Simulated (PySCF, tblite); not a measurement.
# C6H7N: Lewis adducts, NMR shifts, part 2 of 3

tblite 0.8.0 and PySCF 2.14.0. Atoms count from 0. Earlier steps stand in the parts before.

## (11) Single point (C6H8N−): wB97X-D3(BJ)/ma-def2-SVP

Geometry: PBE0-D3(BJ)/ma-def2-SVP.

The job: settings as JSON, then the geometry in Å.

```
{"job": {"kind": "sp", "xc": "wB97X", "basis": "ma-def2-SVP", "d3": "d3bj", "grid": 2}, "charge": -1, "multiplicity": 1}
N      3.487786     0.598736     0.910308
C      2.342605     0.432614     0.637012
C      1.018732     0.240733     0.319879
C      0.046430     1.349374    -0.004529
C     -1.309078     0.629322     0.004213
C     -0.976497    -0.787406    -0.463016
C      0.340977    -1.105607     0.254373
H      0.206330     1.825120    -1.004736
H     -2.078439     1.124681    -0.616147
H     -1.697527     0.586164     1.038268
H     -0.808408    -0.779900    -1.555567
H     -1.783419    -1.514552    -0.256105
H      0.113104    -1.560659     1.252328
H      0.917540    -1.879503    -0.292532
H      0.051415     2.190585     0.719894
```

Log:

```text
coarse grid: 12544 points
cycle   1  E = -288.0115595684  dE =  1.096e+00  |g| = 5.242e-01  |ddm| = 5.576e+00
cycle   2  E = -288.0121748689  dE = -6.153e-04  |g| = 6.341e-01  |ddm| = 2.301e+00
cycle   3  E = -288.0983459293  dE = -8.617e-02  |g| = 9.599e-02  |ddm| = 1.037e+00
cycle   4  E = -288.1005163800  dE = -2.170e-03  |g| = 4.431e-02  |ddm| = 2.795e-01
cycle   5  E = -288.1010416287  dE = -5.252e-04  |g| = 7.642e-03  |ddm| = 1.551e-01
cycle   6  E = -288.1010602214  dE = -1.859e-05  |g| = 2.928e-03  |ddm| = 3.444e-02
cycle   7  E = -288.1010637336  dE = -3.512e-06  |g| = 7.005e-04  |ddm| = 1.510e-02
final grid: 121216 points
cycle   8  E = -288.1312373475  dE = -1.604e-05  |g| = 1.732e-03  |ddm| = 8.206e-02
cycle   9  E = -288.1312378897  dE = -5.421e-07  |g| = 1.305e-03  |ddm| = 1.142e-02
cycle  10  E = -288.1312383051  dE = -4.155e-07  |g| = 2.848e-04  |ddm| = 3.876e-03
cycle  11  E = -288.1312383266  dE = -2.149e-08  |g| = 2.180e-04  |ddm| = 1.458e-03
cycle  12  E = -288.1312383382  dE = -1.160e-08  |g| = 4.411e-05  |ddm| = 8.277e-04
cycle  13  E = -288.1312383394  dE = -1.183e-09  |g| = 1.989e-05  |ddm| = 8.533e-04
converged SCF energy = -288.1312383394
```

It took 6.1 s on 1 thread of AMD EPYC 9R14, shared host; peak memory 0.9 GiB.

## (12) Single point (C₆H₈N−): wB97X-D3(BJ)/ma-def2-SVP in dichloromethane

Geometry: PBE0-D3(BJ)/ma-def2-SVP.

The job, as its differences from that of step 11:

```diff
@@ -1,2 +1,2 @@
-{"job": {"kind": "sp", "xc": "wB97X", "basis": "ma-def2-SVP", "d3": "d3bj", "grid": 2}, "charge": -1, "multiplicity": 1}
+{"job": {"kind": "sp", "xc": "wB97X", "basis": "ma-def2-SVP", "d3": "d3bj", "grid": 2, "solvent": "dichloromethane"}, "charge": -1, "multiplicity": 1}
 N      3.487786     0.598736     0.910308
```

Log:

```text
final grid: 121216 points
cycle   1  E = -288.2134937245  dE = -3.467e-03  |g| = 4.378e-02  |ddm| = 8.803e-01
cycle   2  E = -288.2138462790  dE = -3.526e-04  |g| = 4.211e-02  |ddm| = 2.506e-01
cycle   3  E = -288.2142742626  dE = -4.280e-04  |g| = 1.157e-02  |ddm| = 7.005e-02
cycle   4  E = -288.2143469765  dE = -7.271e-05  |g| = 3.775e-03  |ddm| = 7.383e-02
cycle   5  E = -288.2143623008  dE = -1.532e-05  |g| = 1.021e-03  |ddm| = 3.476e-02
cycle   6  E = -288.2143632361  dE = -9.352e-07  |g| = 4.428e-04  |ddm| = 9.806e-03
cycle   7  E = -288.2143633716  dE = -1.356e-07  |g| = 1.430e-04  |ddm| = 4.092e-03
cycle   8  E = -288.2143633870  dE = -1.532e-08  |g| = 4.374e-05  |ddm| = 1.251e-03
cycle   9  E = -288.2143633884  dE = -1.471e-09  |g| = 1.790e-05  |ddm| = 3.339e-04
converged SCF energy = -288.2143633884
```

It took 6.6 s on 1 thread of AMD EPYC 9R14, shared host; peak memory 1 GiB.

## (13) Single point (C₆H₇N): wB97X-D3(BJ)/ma-def2-SVP in dichloromethane

Geometry: PBE0-D3(BJ)/ma-def2-SVP.

The job: settings as JSON, then the geometry in Å.

```
{"job": {"kind": "sp", "xc": "wB97X", "basis": "ma-def2-SVP", "d3": "d3bj", "grid": 2, "solvent": "dichloromethane"}, "charge": 0, "multiplicity": 1}
N      3.418230     0.707802     0.979891
C      2.312518     0.543178     0.667869
C      0.961838     0.302223     0.284824
C      0.068036     1.251926    -0.046193
C     -1.274495     0.656240    -0.339588
C     -0.973605    -0.846145    -0.485434
C      0.347618    -1.079706     0.266058
H      0.280813     2.323185    -0.056839
H     -1.748029     1.091751    -1.234052
H     -1.962239     0.865986     0.501705
H     -0.830569    -1.083687    -1.551261
H     -1.789826    -1.484682    -0.118971
H      0.188179    -1.427570     1.302387
H      0.996550    -1.824310    -0.219505
```

Log:

```text
final grid: 115848 points
cycle   1  E = -287.5157298346  dE = -9.872e-04  |g| = 4.579e-02  |ddm| = 3.295e-01
cycle   2  E = -287.5155643461  dE =  1.655e-04  |g| = 5.546e-02  |ddm| = 1.393e-01
cycle   3  E = -287.5162298041  dE = -6.655e-04  |g| = 6.288e-03  |ddm| = 5.478e-02
cycle   4  E = -287.5162478343  dE = -1.803e-05  |g| = 3.384e-03  |ddm| = 2.874e-02
cycle   5  E = -287.5162519307  dE = -4.096e-06  |g| = 4.469e-04  |ddm| = 1.071e-02
cycle   6  E = -287.5162521496  dE = -2.189e-07  |g| = 2.325e-04  |ddm| = 2.470e-03
cycle   7  E = -287.5162521850  dE = -3.547e-08  |g| = 6.875e-05  |ddm| = 1.060e-03
cycle   8  E = -287.5162521890  dE = -3.929e-09  |g| = 2.151e-05  |ddm| = 3.555e-04
converged SCF energy = -287.5162521890
```

Wall time 5.3 s (1 thread of AMD EPYC 9R14, shared host); peak memory 0.99 GiB.

## (14) Geometry optimisation with GFN2-xTB

This step treats C₇H₁₀N−, `C[C@H]1CCCC1=C=[N-]`.

The job: settings as JSON, then the geometry in Å.

```
{"job": {"kind": "relax", "xc": "GFN2-xTB", "basis": "xTB"}, "charge": -1, "multiplicity": 1}
N      3.434500     0.701700     0.974600
C      2.301800     0.551800     0.644900
C      0.979300     0.294600     0.288000
C      0.065500     1.266500    -0.066800
C     -1.277700     0.652400    -0.328300
C     -0.984600    -0.847900    -0.494200
C      0.348000    -1.073900     0.255100
H      0.292300     2.332200    -0.051800
H     -1.739000     1.084900    -1.235300
H     -1.971600     0.863300     0.507000
H     -0.837500    -1.087700    -1.558100
H     -1.798300    -1.491400    -0.119100
H      0.177000    -1.425200     1.319000
H      1.004000    -1.826200    -0.228400
C      0.617100     1.220700    -1.473300
H      1.707500     0.980700    -1.435800
H      0.109600     0.419800    -2.059600
H      0.468100     2.170900    -1.983400
```

Log:

```text
step      E/eV     max force
  0    -626.88446    9.817
  1    -627.99925    5.052
  2    -628.28220    9.345
  3    -628.86948    2.332
  4    -629.10403    1.233
  5    -629.34229    0.828
  6    -629.43792    0.997
  7    -629.52829    0.861
  8    -629.58451    0.494
  9    -629.61626    0.410
 10    -629.63569    0.362
 11    -629.65281    0.393
 12    -629.67060    0.321
 13    -629.68783    0.346
 14    -629.70120    0.255
 15    -629.71145    0.263
 16    -629.72022    0.243
 17    -629.72827    0.213
 18    -629.73502    0.179
 19    -629.74065    0.153
 20    -629.74617    0.157
 21    -629.75162    0.164
 22    -629.75640    0.158
 23    -629.76083    0.154
 24    -629.76541    0.176
 25    -629.77002    0.204
 26    -629.77414    0.176
 27    -629.77744    0.118
 28    -629.78039    0.134
 29    -629.78381    0.140
 30    -629.78785    0.175
 31    -629.79181    0.194
 32    -629.79531    0.197
 33    -629.79870    0.185
 34    -629.80180    0.156
 35    -629.80478    0.143
 36    -629.80840    0.158
 37    -629.81239    0.224
 38    -629.81567    0.148
 39    -629.81849    0.130
 40    -629.82062    0.092
 41    -629.82227    0.082
 42    -629.82380    0.093
 43    -629.82462    0.053
 44    -629.82506    0.048
 45    -629.82540    0.046
 46    -629.82569    0.045
 47    -629.82593    0.039
 48    -629.82615    0.029
 49    -629.82633    0.036
 50    -629.82651    0.038
 51    -629.82669    0.035
 52    -629.82688    0.040
 53    -629.82715    0.042
 54    -629.82752    0.060
 55    -629.82796    0.058
 56    -629.82841    0.055
 57    -629.82885    0.045
 58    -629.82931    0.050
 59    -629.82973    0.059
 60    -629.83001    0.038
 61    -629.83014    0.022
 62    -629.83021    0.016
 63    -629.83025    0.014
 64    -629.83029    0.012
 65    -629.83031    0.011
 66    -629.83033    0.009
```

Relaxation path: (not every step is listed)

```tsv
step	energy from step 0 (eV)	largest force (eV/Å)
0	0.0000	9.8170
1	-1.1148	5.0518
2	-1.3977	9.3453
3	-1.9850	2.3321
4	-2.2196	1.2334
5	-2.4578	0.8283
6	-2.5535	0.9966
7	-2.6438	0.8614
8	-2.7001	0.4942
13	-2.8034	0.3457
18	-2.8506	0.1790
23	-2.8764	0.1539
28	-2.8959	0.1336
33	-2.9142	0.1846
38	-2.9312	0.1481
43	-2.9402	0.0534
48	-2.9417	0.0288
53	-2.9427	0.0416
58	-2.9448	0.0499
61	-2.9457	0.0221
62	-2.9457	0.0161
63	-2.9458	0.0144
64	-2.9458	0.0124
65	-2.9459	0.0114
66	-2.9459	0.0090
```

Close pairs (by a distance rule), those that changed most:

```tsv
bond	before (Å)	after (Å)	change (Å)
C2–C3	1.380	1.507	+0.126
C1–C2	1.394	1.347	-0.046
C3–C4	1.500	1.535	+0.035
C3–C14	1.511	1.544	+0.033
C14–H15	1.117	1.088	-0.029
C14–H16	1.115	1.089	-0.026
C6–H12	1.133	1.110	-0.023
C5–C6	1.545	1.530	-0.015
```

The final coordinates are the input of the step that follows.

## (15) Vibrational analysis with GFN2-xTB

The job: settings as JSON, then the geometry in Å.

```
{"job": {"kind": "ir", "xc": "GFN2-xTB", "basis": "xTB"}, "charge": -1, "multiplicity": 1}
N      3.344309     0.508819     1.283432
C      2.274466     0.325786     0.827388
C      1.078963     0.104802     0.246526
C      0.239405     1.185883    -0.383395
C     -1.183550     0.614765    -0.315966
C     -0.985504    -0.896062    -0.416170
C      0.269541    -1.157508     0.419103
H      0.297094     2.147450     0.157385
H     -1.840958     1.004410    -1.101059
H     -1.630421     0.857422     0.652903
H     -0.804145    -1.172981    -1.458625
H     -1.859256    -1.457671    -0.065613
H     -0.021076    -1.348857     1.473278
H      0.793098    -2.065901     0.080550
C      0.648536     1.481779    -1.842873
H      1.683747     1.816473    -1.864842
H      0.572193     0.580269    -2.448366
H      0.019583     2.258368    -2.289183
```

Log:

```text
mode    cm-1     km/mol
  1      36.6      0.27
  2     100.6      4.97
  3     144.8      7.68
  4     206.1      0.23
  5     213.1      0.39
  6     339.0      2.80
  7     385.1      7.61
  8     416.9     31.54
  9     502.2      0.99
 10     554.2      6.39
 11     590.8      1.71
 12     774.0      1.83
 13     846.3      0.63
 14     870.2      0.13
 15     922.4      0.40
 16     970.9     12.36
 17     978.4      3.64
 18    1030.9      3.80
 19    1041.9      4.98
 20    1072.7      0.98
 21    1103.2      1.88
 22    1142.7     10.61
 23    1155.1      3.18
 24    1196.4     15.22
 25    1216.4      7.41
 26    1245.3     15.13
 27    1285.9     24.19
 28    1314.2      5.57
 29    1318.4      3.67
 30    1331.9     29.70
 31    1383.3      6.84
 32    1393.9     19.30
 33    1490.6      4.80
 34    1502.9      5.76
 35    1507.4      1.03
 36    1516.6      0.34
 37    1527.1     22.06
 38    2268.3    849.60
 39    2679.6    201.46
 40    2774.2    168.75
 41    2824.0    174.61
 42    2899.7    153.69
 43    2904.0     90.20
 44    2925.1    199.99
 45    2945.1    112.66
 46    2949.3    137.50
 47    3010.2     77.56
 48    3024.4     43.79
ZPE 393.764  H(298)-E 418.215  G(298)-E 307.885 kJ/mol  S 370.05 J/(mol K)
```

The strongest bands and the atoms that carry them (share of the mass-weighted mode):

```tsv
cm⁻¹	km/mol	atoms
2268	849.6	C1 65 %, N0 31 %
2680	201.5	H12 85 %
2774	168.8	H7 93 %
2824	174.6	H13 86 %
2900	153.7	H11 73 %
2925	200.0	H17 89 %
2945	112.7	H9 73 %, H8 11 %
2949	137.5	H10 79 %
```

## (16) Relaxing the molecule at PBE0-D3(BJ)/ma-def2-SVP

This step treats C₇H₁₀N−, `C[C@H]1CCCC1=C=[N-]`.

The job, as its differences from that of step 15:

```diff
@@ -1,2 +1,2 @@
-{"job": {"kind": "ir", "xc": "GFN2-xTB", "basis": "xTB"}, "charge": -1, "multiplicity": 1}
+{"job": {"xc": "PBE0", "basis": "ma-def2-SVP", "d3": "d3bj", "grid": 1, "kind": "geom"}, "charge": -1, "multiplicity": 1}
 N      3.344309     0.508819     1.283432
```

Log:

```text
step   0  E = -326.89962058  max force = 0.028747
step   1  E = -326.90224869  max force = 0.004240
step   2  E = -326.90242479  max force = 0.003116
step   3  E = -326.90251980  max force = 0.000688
step   4  E = -326.90254270  max force = 0.000709
step   5  E = -326.90253952  max force = 0.000615
step   6  E = -326.90253130  max force = 0.000269
step   7  E = -326.90253718  max force = 0.000203
step   8  E = -326.90253393  max force = 0.000176
step   9  E = -326.90253100  max force = 0.000207
optimisation converged
```

Run time: 1.8 min. Hardware: 1 thread of AMD EPYC 9R14, shared host; peak memory 0.86 GiB.

The steps of the relaxation:

```tsv
step	energy from step 0 (eV)	largest force component (eV/Å)
0	0.0000	1.4782
1	-0.0715	0.2180
2	-0.0763	0.1602
3	-0.0789	0.0354
4	-0.0795	0.0365
5	-0.0794	0.0316
6	-0.0792	0.0138
7	-0.0794	0.0104
8	-0.0793	0.0091
9	-0.0792	0.0106
```

Distances of close pairs at the start and the end, largest changes first:

```tsv
bond	before (Å)	after (Å)	change (Å)
C1–C2	1.347	1.378	+0.030
C14–H16	1.089	1.103	+0.015
C14–H17	1.094	1.109	+0.015
C14–H15	1.088	1.102	+0.014
C6–H12	1.110	1.122	+0.012
C3–C14	1.544	1.533	-0.011
C3–H7	1.105	1.115	+0.011
C4–H9	1.094	1.105	+0.011
```

The end geometry stands in the next job.

```tsv
at the end point	value
point group (found at 0.08 Å tolerance)	C1
rotational constants (GHz, main isotopes)	3.182, 1.690, 1.225
```

## (17) Harmonic vibrations (C7H10N−): PBE0-D3(BJ)/ma-def2-SVP

The job: settings as JSON, then the geometry in Å.

```
{"job": {"xc": "PBE0", "basis": "ma-def2-SVP", "d3": "d3bj", "grid": 2, "kind": "hessian"}, "charge": -1, "multiplicity": 1}
N      3.411749     0.506531     1.134926
C      2.313098     0.310414     0.729036
C      1.041617     0.088464     0.246950
C      0.186781     1.170729    -0.375243
C     -1.206276     0.507247    -0.434433
C     -0.934290    -0.997563    -0.466008
C      0.239394    -1.159195     0.502647
H      0.115434     2.086536     0.257560
H     -1.814823     0.860905    -1.286318
H     -1.767746     0.748973     0.485957
H     -0.619069    -1.301961    -1.479704
H     -1.823011    -1.598451    -0.197525
H     -0.163816    -1.250596     1.545736
H      0.797718    -2.097046     0.319370
C      0.673357     1.640177    -1.751336
H      1.720080     1.977711    -1.684944
H      0.644898     0.808997    -2.476524
H      0.064030     2.478064    -2.147052
```

Log:

```text
coarse grid: 14864 points
cycle   1  E = -326.7452651702  dE =  8.449e-01  |g| = 5.794e-01  |ddm| = 7.612e+00
cycle   2  E = -326.3254384536  dE =  4.198e-01  |g| = 1.206e+00  |ddm| = 3.519e+02
cycle   3  E = -326.8437538097  dE = -5.183e-01  |g| = 1.937e-01  |ddm| = 3.506e+02
cycle   4  E = -326.8541192341  dE = -1.037e-02  |g| = 6.146e-02  |ddm| = 1.602e+00
cycle   5  E = -326.8552211843  dE = -1.102e-03  |g| = 1.524e-02  |ddm| = 1.413e+00
cycle   6  E = -326.8552713568  dE = -5.017e-05  |g| = 8.015e-03  |ddm| = 4.608e-01
cycle   7  E = -326.8552852278  dE = -1.387e-05  |g| = 3.528e-03  |ddm| = 1.310e-01
cycle   8  E = -326.8552879621  dE = -2.734e-06  |g| = 1.257e-03  |ddm| = 7.449e-02
final grid: 143168 points
cycle   9  E = -326.9025823015  dE = -3.463e-05  |g| = 7.299e-03  |ddm| = 4.112e-01
cycle  10  E = -326.9025730307  dE =  9.271e-06  |g| = 9.714e-03  |ddm| = 1.173e-01
cycle  11  E = -326.9025962841  dE = -2.325e-05  |g| = 2.022e-03  |ddm| = 5.488e-02
cycle  12  E = -326.9025971730  dE = -8.889e-07  |g| = 4.517e-04  |ddm| = 7.085e-03
cycle  13  E = -326.9025972184  dE = -4.538e-08  |g| = 1.682e-04  |ddm| = 4.511e-03
cycle  14  E = -326.9025972260  dE = -7.641e-09  |g| = 2.448e-05  |ddm| = 2.352e-03
cycle  15  E = -326.9025972263  dE = -2.585e-10  |g| = 7.736e-06  |ddm| = 1.193e-03
cycle  16  E = -326.9025972263  dE = -2.524e-11  |g| = 2.389e-06  |ddm| = 3.340e-04
converged SCF energy = -326.9025972263

mode    cm-1
  1      57.0
  2     110.0
  3     149.8
  4     244.5
  5     271.0
  6     350.2
  7     409.0
  8     504.8
  9     587.3
 10     590.6
 11     617.1
 12     752.2
 13     827.3
 14     874.3
 15     902.1
 16     936.2
 17     980.8
 18    1005.9
 19    1021.8
 20    1068.0
 21    1083.7
 22    1154.2
 23    1168.9
 24    1225.9
 25    1232.7
 26    1260.6
 27    1277.8
 28    1313.6
 29    1322.4
 30    1348.1
 31    1359.6
 32    1388.0
 33    1441.7
 34    1447.7
 35    1455.0
 36    1460.0
 37    1476.0
 38    2186.6
 39    2816.3
 40    2893.3
 41    2986.5
 42    3010.4
 43    3022.4
 44    3033.6
 45    3068.7
 46    3084.7
 47    3089.0
 48    3130.1
ZPE 400.735  H(298)-E 424.189  G(298)-E 316.107 kJ/mol  S 362.51 J/(mol K)
```

Run time: 11 min. Hardware: 1 thread of AMD EPYC 9R14, shared host; peak memory 3.2 GiB.

Zero-point energy 400.74 kJ/mol (xTB gave 393.76).

## (18) Single point (C7H10N−): wB97X-D3(BJ)/ma-def2-SVP

Geometry: PBE0-D3(BJ)/ma-def2-SVP.

The job, as its differences from that of step 17:

```diff
@@ -1,2 +1,2 @@
-{"job": {"xc": "PBE0", "basis": "ma-def2-SVP", "d3": "d3bj", "grid": 2, "kind": "hessian"}, "charge": -1, "multiplicity": 1}
+{"job": {"kind": "sp", "xc": "wB97X", "basis": "ma-def2-SVP", "d3": "d3bj", "grid": 2}, "charge": -1, "multiplicity": 1}
 N      3.411749     0.506531     1.134926
```

Log:

```text
coarse grid: 14864 points
cycle   1  E = -327.3197333830  dE =  1.236e+00  |g| = 5.327e-01  |ddm| = 7.438e+00
cycle   2  E = -327.3259134884  dE = -6.180e-03  |g| = 6.263e-01  |ddm| = 3.924e+00
cycle   3  E = -327.4094500492  dE = -8.354e-02  |g| = 1.021e-01  |ddm| = 1.503e+00
cycle   4  E = -327.4118350969  dE = -2.385e-03  |g| = 4.785e-02  |ddm| = 4.393e-01
cycle   5  E = -327.4124413501  dE = -6.063e-04  |g| = 8.229e-03  |ddm| = 2.212e-01
cycle   6  E = -327.4124631759  dE = -2.183e-05  |g| = 3.059e-03  |ddm| = 4.827e-02
cycle   7  E = -327.4124674481  dE = -4.272e-06  |g| = 7.818e-04  |ddm| = 3.767e-02
final grid: 143168 points
cycle   8  E = -327.4472653842  dE = -2.040e-05  |g| = 1.888e-03  |ddm| = 9.450e-02
cycle   9  E = -327.4472660621  dE = -6.780e-07  |g| = 1.412e-03  |ddm| = 1.499e-02
cycle  10  E = -327.4472665429  dE = -4.808e-07  |g| = 3.931e-04  |ddm| = 5.443e-03
cycle  11  E = -327.4472665806  dE = -3.769e-08  |g| = 2.746e-04  |ddm| = 2.507e-03
cycle  12  E = -327.4472665999  dE = -1.931e-08  |g| = 4.863e-05  |ddm| = 1.321e-03
cycle  13  E = -327.4472666018  dE = -1.856e-09  |g| = 2.453e-05  |ddm| = 8.844e-04
converged SCF energy = -327.4472666018
```

It took 10 s on 1 thread of AMD EPYC 9R14, shared host; peak memory 0.97 GiB.

## (19) Single point (C₇H₁₀N−): wB97X-D3(BJ)/ma-def2-SVP in dichloromethane

Geometry: PBE0-D3(BJ)/ma-def2-SVP.

The job, as its differences from that of step 18:

```diff
@@ -1,2 +1,2 @@
-{"job": {"kind": "sp", "xc": "wB97X", "basis": "ma-def2-SVP", "d3": "d3bj", "grid": 2}, "charge": -1, "multiplicity": 1}
+{"job": {"kind": "sp", "xc": "wB97X", "basis": "ma-def2-SVP", "d3": "d3bj", "grid": 2, "solvent": "dichloromethane"}, "charge": -1, "multiplicity": 1}
 N      3.411749     0.506531     1.134926
```

Log:

```text
final grid: 143168 points
cycle   1  E = -327.5271989724  dE = -3.622e-03  |g| = 4.444e-02  |ddm| = 1.421e+00
cycle   2  E = -327.5275720920  dE = -3.731e-04  |g| = 4.243e-02  |ddm| = 3.572e-01
cycle   3  E = -327.5280045532  dE = -4.325e-04  |g| = 1.183e-02  |ddm| = 8.783e-02
cycle   4  E = -327.5280790045  dE = -7.445e-05  |g| = 3.947e-03  |ddm| = 1.096e-01
cycle   5  E = -327.5280960182  dE = -1.701e-05  |g| = 1.174e-03  |ddm| = 5.794e-02
cycle   6  E = -327.5280971907  dE = -1.173e-06  |g| = 4.984e-04  |ddm| = 1.661e-02
cycle   7  E = -327.5280974112  dE = -2.205e-07  |g| = 1.685e-04  |ddm| = 8.431e-03
cycle   8  E = -327.5280974381  dE = -2.688e-08  |g| = 5.446e-05  |ddm| = 2.619e-03
cycle   9  E = -327.5280974414  dE = -3.352e-09  |g| = 2.399e-05  |ddm| = 8.427e-04
converged SCF energy = -327.5280974414
```

Run time: 11 s. Hardware: 1 thread of AMD EPYC 9R14, shared host; peak memory 1.2 GiB.

## (20) Lewis adducts: wB97X-D3(BJ)/ma-def2-SVP

This step combines the energies above: geometries from PBE0-D3(BJ)/ma-def2-SVP, zero-point and thermal terms from PBE0-D3(BJ)/ma-def2-SVP.

The job: settings as JSON, then the geometry in Å.

```
{"job": {"kind": "la", "atoms": [3], "partners": ["H-", "CH3-"], "geom": {"xc": "PBE0", "basis": "ma-def2-SVP", "d3": "d3bj", "grid": 1}, "hess": 1, "level": {"xc": "wB97X", "basis": "ma-def2-SVP", "d3": "d3bj", "solvents": ["dichloromethane"]}}, "charge": 0, "multiplicity": 1}
N      3.418230     0.707802     0.979891
C      2.312518     0.543178     0.667869
C      0.961838     0.302223     0.284824
C      0.068036     1.251926    -0.046193
C     -1.274495     0.656240    -0.339588
C     -0.973605    -0.846145    -0.485434
C      0.347618    -1.079706     0.266058
H      0.280813     2.323185    -0.056839
H     -1.748029     1.091751    -1.234052
H     -1.962239     0.865986     0.501705
H     -0.830569    -1.083687    -1.551261
H     -1.789826    -1.484682    -0.118971
H      0.188179    -1.427570     1.302387
H      0.996550    -1.824310    -0.219505
```

Output (the driver's rows laid out field by field):

```text
Lewis adducts, wB97X-D3(BJ)/ma-def2-SVP // PBE0-D3(BJ)/ma-def2-SVP

row 1
  formula                 C6H8N
  charge                  -1
  multiplicity            1
  smiles                  [N-]=C=C1CCCC1
  kept                    yes
  pieces                  1
  point_group             C1
  partner                 H-
  start_atom              3
  bound_to                3 C 1.11
  nearest                 3 C 1.11
  parent_bonds_kept       yes
  electronic              219.96
  enthalpy                203.31
  free_energy             173.75
  solution                dichloromethane 106.36
  partner_charge          0.087

row 2
  formula                 C7H10N
  charge                  -1
  multiplicity            1
  smiles                  C[C@H]1CCCC1=C=[N-]
  kept                    yes
  pieces                  1
  point_group             C1
  partner                 CH3-
  start_atom              3
  bound_to                3 C 1.533
  nearest                 3 C 1.533
  parent_bonds_kept       yes
  electronic              287.88
  enthalpy                273.26
  free_energy             225.46
  solution                dichloromethane 192.51
  partner_charge          -0.066
```

Wall time 26 min (1 thread of AMD EPYC 9R14, shared host); peak memory 0.37 GiB.

Some single points behind these values are not shown above.

Energy given off on binding (kJ/mol, gas phase, 298 K for the thermal columns):

```tsv
partner	nearest atom	electronic	enthalpy	free energy
H-	C3, 1.11 Å	220.0	203.3	173.8
CH3-	C3, 1.53 Å	287.9	273.3	225.5
```

Enthalpies in a continuum (kJ/mol, same sign): dichloromethane: H- 106.4, CH3- 192.5.

(Part 2 of 3 ends here.)
